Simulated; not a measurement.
# K3Ta2H9: from a guess to a relaxed structure, part 2 of 3

The task: take a trial cell of K3Ta2H9 to zero force and stress.

DFT PBE, scalar-relativistic, plane waves, PAW. Earlier steps stand in the parts before.

## (3) Rough relaxation on the coarse mesh

File input.yaml:

```yaml
crystal:
  lattice:
    - [4.70682654, 0.0, 0.0]
    - [0.0, 4.70682654, 0.0]
    - [0.0, 0.0, 14.12047962]
  atoms:
    - { symbol: K, position: [0.5, 0.5, 0.0] }
    - { symbol: K, position: [0.5, 0.5, 0.33333333] }
    - { symbol: K, position: [0.5, 0.5, 0.66666667] }
    - { symbol: Ta, position: [0.0, 0.0, 0.83333333] }
    - { symbol: Ta, position: [0.0, 0.0, 0.16666667] }
    - { symbol: H, position: [0.5, 0.0, 0.83333333] }
    - { symbol: H, position: [0.5, 0.0, 0.16666667] }
    - { symbol: H, position: [0.5, 0.0, 0.5] }
    - { symbol: H, position: [0.0, 0.5, 0.83333333] }
    - { symbol: H, position: [0.0, 0.5, 0.16666667] }
    - { symbol: H, position: [0.0, 0.5, 0.5] }
    - { symbol: H, position: [0.0, 0.0, 0.0] }
    - { symbol: H, position: [0.0, 0.0, 0.33333333] }
    - { symbol: H, position: [0.0, 0.0, 0.66666667] }
basis:
  ecutwfc: 420
kpoints:
  mp_grid: { grid: [4, 4, 2] }
hamiltonian:
  xc: pbe
scf:
  occupations: { method: gaussian, width: 0.1 }
  lower_state_search: "off"
output:
  forces: true
  stress: true
  eigenvalues: true
relax:
  adjacent_minimum: "off"
  f_tol: 0.04
  max_steps: 70
  cell: { stress_tol: 0.4 }
```

On the command line:

```sh
$ dft run input.yaml --threads 1 --pin off --max-ram 2560MiB --backend cpu --events-out ev --progress --plain --runs-dir out
```

Output:

```text
Warning: RAYON_NUM_THREADS=1 ignored (pool sized by the plan → 1); use --threads N
Engine: dft, x86_64-unknown-linux-gnu
Pseudopotentials: kind: paw
Pseudopotential: K, paw, valence charge 9, recommended cutoff 420 eV (normal), K.paw
Pseudopotential: Ta, paw, valence charge 13, recommended cutoff 420 eV (normal), Ta.paw
Pseudopotential: H, paw, valence charge 1, recommended cutoff 420 eV (normal), H.paw
Functional definition: PBE
  parameter kappa = 0.804
  parameter beta = 0.06672455060314922
  exchange = pbe_x(kappa = kappa, mu = beta*pi^2/3)
  correlation = pbe_c(beta = beta)
Crystal: 14 atoms, lattice volume = 312.828 Å³
Basis set: ecut = 420 eV, 6087 PW (Γ), exchange–correlation on 64×64×192 points (8 copies of the dense FFT grid, shifted against one another)
Bands: 45, of which v1, the nominal top of the filled ones, is band 31 counted from 1 (30 counted from 0)
Symmetry: 16 space group operations
Space group: P4/mmm (ITA 123), of the structure as read, at distance tolerance 6.8e-5 Å
k-points: 12 of 32
Non-local potential: K, projectors of the file, l = 0: 3, l = 1: 2, l = 2: 2
Non-local potential: Ta, projectors of the file, l = 0: 3, l = 1: 2, l = 2: 2, l = 3: 1
Non-local potential: H, projectors of the file, l = 0: 2, l = 1: 1
PAW form: soft (Blöchl's): semilocal exchange-correlation on the pseudo side does not see the compensation charge
PAW one-centre angular grid: K, 110 points (default); XC on 64 Gauss nodes
PAW one-centre angular grid: Ta, 590 points (default); XC on 64 Gauss nodes
PAW one-centre angular grid: H, 110 points (default); XC on 64 Gauss nodes
Initial density: superposition of atomic densities (neutral atoms: chi_scale 0, normalization atom), corrected by the library's trained network
Initial wavefunctions: pseudopotential atomic-orbital guess
Functional: x = pbe(κ = 0.804, μ = 0.2195149727645171), c = pbe(β = 0.06672455060314922)
SCF iter   1: F=—  HF=-24608.695326 eV  |F-HF|=—  |Δ(HF+E_count)|=         —  Δρ=9.50e-3  dr2=2.42e0  ethr=1.77e-3  ⟨swp⟩=7.4  Hψ=2435  notcnv=0  defer=6
preconditioner: auto → LDOS  [metal: Δε(μ)=0.004 eV  Ē_g=4.689 eV  σ=0.100 eV  W_gap=0.02  n_scr=48 (ndim 8)  ℏωp=9.8 eV  f_vac=0.022  D(μ)=22.07/eV (n_scr^D=244)  β→1.0]
SCF iter   2: F=—  HF=-24608.629504 eV  |F-HF|=—  |Δ(HF+E_count)|=   6.58e-2  Δρ=3.79e-3  dr2=2.92e-2  ethr=1.77e-3  ⟨swp⟩=1.7  Hψ=652  notcnv=0  defer=30
SCF iter   3: F=—  HF=-24608.640968 eV  |F-HF|=—  |Δ(HF+E_count)|=   1.15e-2  Δρ=2.55e-3  dr2=1.75e-2  ethr=4.71e-5  ⟨swp⟩=2.1  Hψ=891  notcnv=0  defer=43
SCF iter   4: F=—  HF=-24608.638535 eV  |F-HF|=—  |Δ(HF+E_count)|=   2.43e-3  Δρ=8.65e-4  dr2=4.49e-3  ethr=2.82e-5  ⟨swp⟩=2.0  Hψ=871  notcnv=0  defer=43
SCF iter   5: F=—  HF=-24608.638270 eV  |F-HF|=—  |Δ(HF+E_count)|=   2.65e-4  Δρ=3.83e-4  dr2=9.56e-4  ethr=7.25e-6  ⟨swp⟩=2.0  Hψ=543  notcnv=0  defer=43
SCF iter   6: F=—  HF=-24608.638233 eV  |F-HF|=—  |Δ(HF+E_count)|=   3.73e-5  Δρ=2.00e-4  dr2=3.06e-4  ethr=1.54e-6  ⟨swp⟩=2.0  Hψ=548  notcnv=0  defer=43
SCF iter   7: F=—  HF=-24608.638254 eV  |F-HF|=—  |Δ(HF+E_count)|=   2.13e-5  Δρ=1.07e-4  dr2=4.60e-5  ethr=4.94e-7  ⟨swp⟩=2.0  Hψ=703  notcnv=0  defer=43
SCF iter   8: F=—  HF=-24608.638458 eV  |F-HF|=—  |Δ(HF+E_count)|=   2.04e-4  Δρ=3.75e-5  dr2=8.66e-6  ethr=7.42e-8  ⟨swp⟩=2.1  Hψ=710  notcnv=0  defer=43
SCF iter   9: F=—  HF=-24608.638461 eV  |F-HF|=—  |Δ(HF+E_count)|=   3.50e-6  Δρ=8.40e-6  dr2=6.73e-7  ethr=1.40e-8  ⟨swp⟩=2.0  Hψ=558  notcnv=0  defer=43
SCF iter  10: F=—  HF=-24608.638462 eV  |F-HF|=—  |Δ(HF+E_count)|=   6.92e-8  Δρ=3.63e-6  dr2=1.25e-7  ethr=1.09e-9  ⟨swp⟩=2.0  Hψ=732  notcnv=0  defer=43
SCF iter  11: F=-24608.638462 eV  HF=-24608.638462 eV  |F-HF|=2.75e-8  |Δ(HF+E_count)|=   2.43e-8  Δρ=1.95e-6  dr2=4.15e-8  ethr=1.61e-10  ⟨swp⟩=11.6  Hψ=1992  notcnv=0
SCF 1 converged in 11 iterations: F = -24608.638462 eV  dr2 = 4.15e-8
relax step   1: F+E_penalty+E_count = -24608.63846155 eV  Δ(F+E_penalty+E_count) = +0.000e0 eV  max|allowed force component| = 2.291e0 eV/Å  Δτ_max = 0.0000 Å  P = -9.167 GPa  Ω = 312.828 Å³  (11 SCF iters, dr2 threshold 1.00e-7 eV, accepted)
Crystal: 14 atoms, lattice volume = 280.488 Å³
Basis set: ecut = 420 eV, 5517 PW (Γ), exchange–correlation on 64×64×192 points (8 copies of the dense FFT grid, shifted against one another)
Initial density: handed on by an earlier stage of this run
Initial wavefunctions: those handed on with the density
SCF iter   1: F=—  HF=-24611.544567 eV  |F-HF|=—  |Δ(HF+E_count)|=         —  Δρ=1.91e-2  dr2=5.49e0  ethr=3.10e-3  ⟨swp⟩=6.4  Hψ=1918  notcnv=0  defer=5
preconditioner: auto → Kerker (q_TF=auto, 2.121 Å⁻¹)  [metal: Δε(μ)=0.003 eV  Ē_g=10.228 eV  σ=0.100 eV  W_gap=0.02  n_scr=48 (ndim 8)  ℏωp=14.0 eV  f_vac=0.008  D(μ)=18.98/eV (n_scr^D=210)]
SCF iter   2: F=—  HF=-24611.383272 eV  |F-HF|=—  |Δ(HF+E_count)|=   1.61e-1  Δρ=6.04e-3  dr2=3.73e-1  ethr=3.10e-3  ⟨swp⟩=1.2  Hψ=638  notcnv=0  defer=5
SCF iter   3: F=—  HF=-24611.368385 eV  |F-HF|=—  |Δ(HF+E_count)|=   1.49e-2  Δρ=2.19e-3  dr2=1.97e-2  ethr=6.02e-4  ⟨swp⟩=1.0  Hψ=484  notcnv=0  defer=17
SCF iter   4: F=—  HF=-24611.370693 eV  |F-HF|=—  |Δ(HF+E_count)|=   2.31e-3  Δρ=3.30e-4  dr2=4.05e-4  ethr=3.18e-5  ⟨swp⟩=2.0  Hψ=581  notcnv=0  defer=17
SCF iter   5: F=—  HF=-24611.371327 eV  |F-HF|=—  |Δ(HF+E_count)|=   6.33e-4  Δρ=1.55e-4  dr2=1.25e-4  ethr=6.54e-7  ⟨swp⟩=2.0  Hψ=622  notcnv=0  defer=16
SCF iter   6: F=—  HF=-24611.371401 eV  |F-HF|=—  |Δ(HF+E_count)|=   7.42e-5  Δρ=6.89e-5  dr2=2.76e-5  ethr=2.01e-7  ⟨swp⟩=2.0  Hψ=558  notcnv=0  defer=18
SCF iter   7: F=—  HF=-24611.371405 eV  |F-HF|=—  |Δ(HF+E_count)|=   3.98e-6  Δρ=2.16e-5  dr2=9.21e-6  ethr=4.46e-8  ⟨swp⟩=2.0  Hψ=571  notcnv=0  defer=18
SCF iter   8: F=—  HF=-24611.371404 eV  |F-HF|=—  |Δ(HF+E_count)|=   4.08e-7  Δρ=7.34e-6  dr2=1.73e-6  ethr=1.49e-8  ⟨swp⟩=2.0  Hψ=531  notcnv=0  defer=18
SCF iter   9: F=-24611.371404 eV  HF=-24611.371404 eV  |F-HF|=1.79e-7  |Δ(HF+E_count)|=   3.66e-8  Δρ=2.83e-6  dr2=2.61e-7  ethr=2.26e-9  ⟨swp⟩=11.0  Hψ=2211  notcnv=0
SCF 2 converged in 9 iterations: F = -24611.371404 eV  dr2 = 2.61e-7
relax step   2: F+E_penalty+E_count = -24611.37140424 eV  Δ(F+E_penalty+E_count) = -2.733e0 eV  max|allowed force component| = 1.882e0 eV/Å  Δτ_max = 0.1949 Å  P = -8.758 GPa  Ω = 280.488 Å³  energy of the carried Pulay correction = +1.088e-2 eV  (9 SCF iters, dr2 threshold 1.40e-6 eV, accepted)
Crystal: 14 atoms, lattice volume = 245.191 Å³
Basis set: ecut = 420 eV, 4771 PW (Γ), exchange–correlation on 64×64×192 points (8 copies of the dense FFT grid, shifted against one another)
SCF iter   1: F=—  HF=-24613.913513 eV  |F-HF|=—  |Δ(HF+E_count)|=         —  Δρ=2.20e-2  dr2=5.49e0  ethr=3.10e-3  ⟨swp⟩=6.0  Hψ=1897  notcnv=0  defer=9
preconditioner: auto → Kerker (q_TF=auto, 2.170 Å⁻¹)  [metal: Δε(μ)=0.004 eV  Ē_g=10.619 eV  σ=0.100 eV  W_gap=0.02  n_scr=48 (ndim 8)  ℏωp=15.0 eV  f_vac=0.007  D(μ)=17.16/eV (n_scr^D=210)]
SCF iter   2: F=—  HF=-24613.718331 eV  |F-HF|=—  |Δ(HF+E_count)|=   1.95e-1  Δρ=7.60e-3  dr2=4.64e-1  ethr=3.10e-3  ⟨swp⟩=1.2  Hψ=642  notcnv=0  defer=10
SCF iter   3: F=—  HF=-24613.692935 eV  |F-HF|=—  |Δ(HF+E_count)|=   2.54e-2  Δρ=2.22e-3  dr2=1.10e-2  ethr=7.49e-4  ⟨swp⟩=1.0  Hψ=464  notcnv=0  defer=38
SCF iter   4: F=—  HF=-24613.694802 eV  |F-HF|=—  |Δ(HF+E_count)|=   1.87e-3  Δρ=4.17e-4  dr2=2.59e-3  ethr=1.78e-5  ⟨swp⟩=2.0  Hψ=604  notcnv=0  defer=38
SCF iter   5: F=—  HF=-24613.694889 eV  |F-HF|=—  |Δ(HF+E_count)|=   8.69e-5  Δρ=1.89e-4  dr2=2.63e-4  ethr=4.18e-6  ⟨swp⟩=1.0  Hψ=464  notcnv=0  defer=38
SCF iter   6: F=—  HF=-24613.695116 eV  |F-HF|=—  |Δ(HF+E_count)|=   2.27e-4  Δρ=1.11e-4  dr2=4.69e-5  ethr=4.25e-7  ⟨swp⟩=2.0  Hψ=601  notcnv=0  defer=38
SCF iter   7: F=—  HF=-24613.695112 eV  |F-HF|=—  |Δ(HF+E_count)|=   4.42e-6  Δρ=2.64e-5  dr2=2.07e-5  ethr=7.57e-8  ⟨swp⟩=2.0  Hψ=573  notcnv=0  defer=38
SCF iter   8: F=—  HF=-24613.695111 eV  |F-HF|=—  |Δ(HF+E_count)|=   4.56e-7  Δρ=1.17e-5  dr2=2.55e-6  ethr=3.34e-8  ⟨swp⟩=1.0  Hψ=464  notcnv=0  defer=38
SCF iter   9: F=-24613.695111 eV  HF=-24613.695111 eV  |F-HF|=3.59e-7  |Δ(HF+E_count)|=   1.28e-7  Δρ=5.20e-6  dr2=4.96e-7  ethr=2.26e-9  ⟨swp⟩=11.7  Hψ=2484  notcnv=0
SCF 3 converged in 9 iterations: F = -24613.695111 eV  dr2 = 4.96e-7
relax step   3: F+E_penalty+E_count = -24613.69511088 eV  Δ(F+E_penalty+E_count) = -2.324e0 eV  max|allowed force component| = 1.001e0 eV/Å  Δτ_max = 0.1949 Å  P = -6.447 GPa  Ω = 245.191 Å³  energy of the carried Pulay correction = +2.419e-2 eV  (9 SCF iters, dr2 threshold 1.40e-6 eV, accepted)
[... 14 lines left out ...]
relax step   4: F+E_penalty+E_count = -24615.14902665 eV  Δ(F+E_penalty+E_count) = -1.454e0 eV  max|allowed force component| = 6.197e-1 eV/Å  Δτ_max = 0.1355 Å  P = -4.359 GPa  Ω = 216.816 Å³  energy of the carried Pulay correction = +3.619e-2 eV  (10 SCF iters, dr2 threshold 1.40e-6 eV, accepted)
[... 14 lines left out ...]
relax step   5: F+E_penalty+E_count = -24615.79491826 eV  Δ(F+E_penalty+E_count) = -6.459e-1 eV  max|allowed force component| = 1.125e-1 eV/Å  Δτ_max = 0.1291 Å  P = +0.583 GPa  Ω = 193.137 Å³  energy of the carried Pulay correction = +4.722e-2 eV  (10 SCF iters, dr2 threshold 1.40e-6 eV, accepted)
[... 13 lines left out ...]
relax step   6: F+E_penalty+E_count = -24615.95416109 eV  Δ(F+E_penalty+E_count) = -1.592e-1 eV  max|allowed force component| = 3.807e-1 eV/Å  Δτ_max = 0.1613 Å  P = +0.833 GPa  Ω = 196.292 Å³  energy of the carried Pulay correction = +4.569e-2 eV  (8 SCF iters, dr2 threshold 1.40e-6 eV, accepted)
[... 13 lines left out ...]
relax step   7: F+E_penalty+E_count = -24616.00334654 eV  Δ(F+E_penalty+E_count) = -4.919e-2 eV  max|allowed force component| = 3.547e-1 eV/Å  Δτ_max = 0.0788 Å  P = +0.927 GPa  Ω = 198.327 Å³  energy of the carried Pulay correction = +4.472e-2 eV  (8 SCF iters, dr2 threshold 1.40e-6 eV, accepted)
[... 13 lines left out ...]
relax step   8: F+E_penalty+E_count = -24616.04321310 eV  Δ(F+E_penalty+E_count) = -3.987e-2 eV  max|allowed force component| = 1.322e-1 eV/Å  Δτ_max = 0.0560 Å  P = -0.523 GPa  Ω = 202.634 Å³  energy of the carried Pulay correction = +4.268e-2 eV  (8 SCF iters, dr2 threshold 1.40e-6 eV, accepted)
[... 11 lines left out ...]
relax step   9: F+E_penalty+E_count = -24616.04939344 eV  Δ(F+E_penalty+E_count) = -6.180e-3 eV  max|allowed force component| = 2.056e-2 eV/Å  Δτ_max = 0.0044 Å  P = -0.070 GPa  Ω = 200.688 Å³  energy of the carried Pulay correction = +4.359e-2 eV  (6 SCF iters, dr2 threshold 1.40e-6 eV, accepted)
Basis set: ecut = 420 eV, 3911 PW (Γ), exchange–correlation on 54×54×192 points (8 copies of the dense FFT grid, shifted against one another)
Initial wavefunctions: pseudopotential atomic-orbital guess (no wavefunctions were taken with the density)
iter 1 solved again at ethr=3.27e-7 eV; its pass at ethr=3.10e-3 eV (dr2=2.03e-4 eV) is discarded
SCF iter   1: F=—  HF=-24616.032666 eV  |F-HF|=—  |Δ(HF+E_count)|=         —  Δρ=4.49e-4  dr2=9.69e-5  ethr=3.27e-7  ⟨swp⟩=2.8  Hψ=3718  notcnv=0
preconditioner: auto → LDOS  [metal: Δε(μ)=0.080 eV  Ē_g=11.331 eV  σ=0.100 eV  W_gap=0.40  n_scr=38 (ndim 8)  ℏωp=16.6 eV  f_vac=0.016  D(μ)=10.05/eV (n_scr^D=92)  β→1.0]
SCF iter   2: F=—  HF=-24616.032944 eV  |F-HF|=—  |Δ(HF+E_count)|=   2.78e-4  Δρ=2.54e-5  dr2=1.30e-6  ethr=1.56e-7  ⟨swp⟩=2.0  Hψ=676  notcnv=0
SCF iter   3: F=—  HF=-24616.032948 eV  |F-HF|=—  |Δ(HF+E_count)|=   3.92e-6  Δρ=1.05e-5  dr2=7.27e-7  ethr=2.10e-9  ⟨swp⟩=2.2  Hψ=766  notcnv=0
SCF iter   4: F=—  HF=-24616.032948 eV  |F-HF|=—  |Δ(HF+E_count)|=   3.75e-8  Δρ=3.46e-6  dr2=1.68e-8  ethr=1.17e-9  ⟨swp⟩=1.2  Hψ=567  notcnv=0
SCF iter   5: F=—  HF=-24616.032948 eV  |F-HF|=—  |Δ(HF+E_count)|=   9.74e-9  Δρ=2.42e-6  dr2=3.86e-8  ethr=1.45e-11  ⟨swp⟩=8.9  Hψ=1939  notcnv=0
SCF iter   6: F=-24616.032948 eV  HF=-24616.032948 eV  |F-HF|=2.49e-9  |Δ(HF+E_count)|=  2.91e-11  Δρ=7.42e-7  dr2=3.04e-9  ethr=1.45e-11  ⟨swp⟩=2.0  Hψ=1547  notcnv=0
SCF 10 converged in 6 iterations: F = -24616.032948 eV  dr2 = 3.04e-9
relax step  10: F+E_penalty+E_count = -24616.03294838 eV  Δ(F+E_penalty+E_count) = +1.645e-2 eV  max|allowed force component| = 2.070e-2 eV/Å  Δτ_max = 0.0000 Å  P = -0.124 GPa  Ω = 200.688 Å³  stress off target by 1.40e-1 GPa  SCF on the basis re-selected at this cell (its energy is not comparable with the rows above)  (6 SCF iters)
basis re-selected at this cell: Δ(F+E_penalty+E_count) = +1.645e-2 eV, ΔP = -0.054 GPa vs the last step (what re-selecting the basis moved, of the pressure what is left beyond the Pulay correction that the steps carried, after the strain that the cell walked since its last selection, with what the two solves' SCF thresholds leave and, on support functions, any second-order correction that the steps lacked; it is no measure of the basis error at this ecutwfc). The dense FFT grid was sized anew with the basis: this SCF ran on 27×27×96 points, the steps before it on 32×32×96, so part of this shift can come from that change (see relax.cell in the input reference). This SCF's stress stands 1.40e-1 GPa from its target on what of the cell is left free (relax.cell.stress_tol is 4.00e-1 GPa) and its largest allowed force component is 2.07e-2 eV/Å (relax.f_tol is 4.00e-2 eV/Å): within both
SCF converged after 6 iterations
Free energy (F): -24616.032948 eV
Harris-Foulkes:  -24616.032948 eV  (|F-HF|=2.49e-9)
Internal energy: -24615.982646 eV  (E = F + TS)
E sigma→0 (E₀):  -24616.007797 eV
Entropy (-TS):   -0.050302 eV (-3.593 meV/atom)
Fermi energy:    5.163677 eV
--- Per-component energies (eV) ---
  E_band       = -866.644691
  E_kinetic    = 1612.074598
  E_local      = -5282.020373  (includes V_loc(G=0)·N_el)
  E_nonlocal   = 78.463876
  E_hartree    = 2021.542442
  E_xc         = -918.784534
  E_vxc        = -1001.192186  (∫ρ·V_xc dr)
  E_paw        = -19142.451844  (= ΣΔE_a)
  E_vpaw       = -317.042181  (= ΣTr[D̂ρ^β])
  E_aug_tail   = -0.010088  (compensation charges beyond the density's cutoff)
  E_ewald      = -2984.796723
  E_smearing   = -0.050302  (= −TS)
  E_closure    = 0.000000  (closes the sum)
  Σ components = -24616.032948   (vs F -24616.032948, Δ=0.00e0)
--- Forces (eV/Å), atoms counted from 1 ---
  atom   1  K      0.00000000     0.00000000     0.00000000
  atom   2  K      0.00000000     0.00000000     0.00374131
  atom   3  K      0.00000000     0.00000000    -0.00374131
  atom   4  Ta     0.00000000     0.00000000    -0.02069753
  atom   5  Ta     0.00000000     0.00000000     0.02069753
  atom   6  H      0.00000000     0.00000000     0.00961287
  atom   7  H      0.00000000     0.00000000    -0.00961287
  atom   8  H     -0.00000000     0.00000000     0.00000000
  atom   9  H      0.00000000     0.00000000     0.00961287
  atom  10  H      0.00000000     0.00000000    -0.00961287
  atom  11  H      0.00000000     0.00000000     0.00000000
  atom  12  H      0.00000000     0.00000000     0.00000000
  atom  13  H      0.00000000     0.00000000     0.00044809
  atom  14  H      0.00000000     0.00000000    -0.00044809
  max |Σ_I F_I| component: 4.77e-29 eV/Å
--- Stress (GPa, compression-positive) ---
       -0.140124       0.000000       0.000000
        0.000000      -0.140124       0.000000
        0.000000       0.000000      -0.092736
  P = ⅓ Tr σ = -0.1243 GPa (-1.243 kbar)
--- Band table (eV; the first three rows and the last of 12) ---
  k-point 0: bands = ["-63.3654", "-63.3653", "-29.8579", "-29.8579", "-29.8575", "-29.8575", "-29.8082", "-29.7990", "-24.9176", "-24.5804", "-24.5720", "-8.6218", "-8.3766", "-8.3766", "-8.1376", "-7.9946", "-7.9822", "-7.9822", "-7.9714", "-7.9714", "-2.7775", "-2.1596", "-0.6328", "-0.5614", "0.0001", "1.2537", "1.3524", "2.5461", "6.0365", "6.0365", "6.1464", "6.1464", "6.2068", "6.6360", "6.6982", "6.9397", "9.1967", "9.4834", "9.7168", "10.5359", "10.7725", "10.8675", "10.8675", "11.5755", "11.5755"]
  k-point 1: bands = ["-63.3654", "-63.3653", "-29.8579", "-29.8579", "-29.8575", "-29.8575", "-29.8082", "-29.7990", "-24.9176", "-24.5804", "-24.5720", "-8.6220", "-8.3766", "-8.3766", "-8.1360", "-7.9960", "-7.9822", "-7.9822", "-7.9714", "-7.9714", "-2.7745", "-2.1637", "-0.6327", "-0.5613", "0.0022", "1.0931", "1.6050", "2.4255", "6.0367", "6.0367", "6.1462", "6.1462", "6.2071", "6.6360", "6.6982", "7.1732", "8.5833", "9.6997", "9.8185", "10.4270", "10.8427", "10.8488", "10.8488", "11.6491", "11.6491"]
  k-point 2: bands = ["-63.3647", "-63.3646", "-29.8960", "-29.8953", "-29.8561", "-29.8558", "-29.8057", "-29.7970", "-24.9041", "-24.5689", "-24.5608", "-8.6069", "-8.5687", "-8.3577", "-8.1441", "-8.1238", "-8.1050", "-7.9729", "-7.9687", "-7.9583", "-2.0715", "-1.6956", "-0.1826", "0.0231", "0.3684", "1.4659", "1.8079", "2.8334", "5.0185", "5.3861", "5.4849", "5.9500", "5.9852", "6.1158", "6.2783", "7.1749", "8.7915", "8.9017", "9.5309", "9.9416", "10.3681", "11.1524", "11.1997", "11.5179", "11.7961"]
  k-point 11: bands = ["-63.3626", "-63.3626", "-29.9289", "-29.9289", "-29.9284", "-29.9284", "-29.7992", "-29.7911", "-24.8664", "-24.5353", "-24.5280", "-8.6923", "-8.6923", "-8.4623", "-8.2407", "-8.2407", "-8.2146", "-8.2146", "-8.0210", "-7.9181", "-0.1616", "1.6049", "1.6049", "1.6513", "1.7757", "1.7757", "2.4903", "3.6575", "4.0181", "4.4288", "4.4288", "4.7872", "4.7872", "4.8759", "4.8759", "6.7067", "6.7179", "7.1161", "7.1808", "8.1419", "10.3444", "10.5234", "10.5890", "11.3641", "11.3641"]
--- Relaxed structure (9 steps of the walk, 9 accepted, 1 SCFs on fresh bases) ---
  F+E_penalty+E_count = -24616.03294838 eV   max|allowed force component| = 2.070e-2 eV/Å   (the final SCF, on the basis selected at the relaxed cell)
  cell:  # Å, volume = 200.6883 Å³
    - [3.770899812818595, 2.6707304811007615e-33, 0.0]
    - [2.6707304811007615e-33, 3.770899812818595, 0.0]
    - [0.0, 0.0, 14.113416149049316]
  atoms:
    - { symbol: K, position: [0.5, 0.5, 1.7550228185893455e-19] }
    - { symbol: K, position: [0.5, 0.5, 0.3625491185663738] }
    - { symbol: K, position: [0.5, 0.5, 0.6374508814336263] }
    - { symbol: Ta, position: [-3.0944087445441477e-34, 1.0964121302475545e-34, 0.848756604852959] }
    - { symbol: Ta, position: [-3.989485654123033e-34, -3.101372990906942e-35, 0.1512433951470408] }
    - { symbol: H, position: [0.5, -2.2862136625404514e-35, 0.8526193343645008] }
    - { symbol: H, position: [0.5, 2.8145259583410084e-35, 0.14738066563549906] }
    - { symbol: H, position: [0.5, -5.866521300855991e-35, 0.5] }
    - { symbol: H, position: [1.5193930540101584e-33, 0.5, 0.8526193343645008] }
    - { symbol: H, position: [1.5571141523424116e-33, 0.5, 0.14738066563549906] }
    - { symbol: H, position: [-9.021096567255766e-34, 0.5, 0.5] }
    - { symbol: H, position: [-1.886054916612652e-34, 2.780560986325734e-35, 1.7550228185893455e-19] }
    - { symbol: H, position: [-3.3885054434057797e-35, 3.995308220754222e-35, 0.2807401463540906] }
    - { symbol: H, position: [2.94096698861634e-35, 1.3100774920175662e-35, 0.7192598536459093] }
```

Run time: 3.8 min. Hardware: 1 thread of Intel Xeon at 2.50GHz (Skylake/Cascade Lake), shared host; peak memory 0.56 GiB.

The steps of the relaxation:

| step | E - E(step 1) (eV/cell) | largest force component (eV/Å) | pressure (GPa) | volume (Å³) |
| --- | --- | --- | --- | --- |
| 1 | 0.0000 | 2.2914 | -9.17 | 312.83 |
| 2 | -2.7329 | 1.8820 | -8.76 | 280.49 |
| 3 | -5.0566 | 1.0006 | -6.45 | 245.19 |
| 4 | -6.5106 | 0.6197 | -4.36 | 216.82 |
| 5 | -7.1565 | 0.1125 | 0.58 | 193.14 |
| 6 | -7.3157 | 0.3807 | 0.83 | 196.29 |
| 7 | -7.3649 | 0.3547 | 0.93 | 198.33 |
| 8 | -7.4048 | 0.1322 | -0.52 | 202.63 |
| 9 | -7.4109 | 0.0206 | -0.07 | 200.69 |
| 10 | -7.3945 | 0.0207 | -0.12 | 200.69 |

Step 1 is the start. Step 10 repeats the geometry before it on a plane-wave basis chosen anew for that cell, so its energy need not be comparable with the rows above.

|  | before | after | change |
| --- | --- | --- | --- |
| a (Å) | 4.707 | 3.771 | -19.9 % |
| b (Å) | 4.707 | 3.771 | -19.9 % |
| c (Å) | 14.120 | 14.113 | -0.1 % |
| volume (Å³/atom) | 22.34 | 14.33 | -35.8 % |
| shortest distance (Å) | 2.353 | 1.828 | -22.3 % |
| space group (0.01 Å) | P4/mmm | P4/mmm | same |

Forces and stress were held to the start's 16 operations: a distortion of lower symmetry was not tested.

(Part 2 of 3 ends here.)
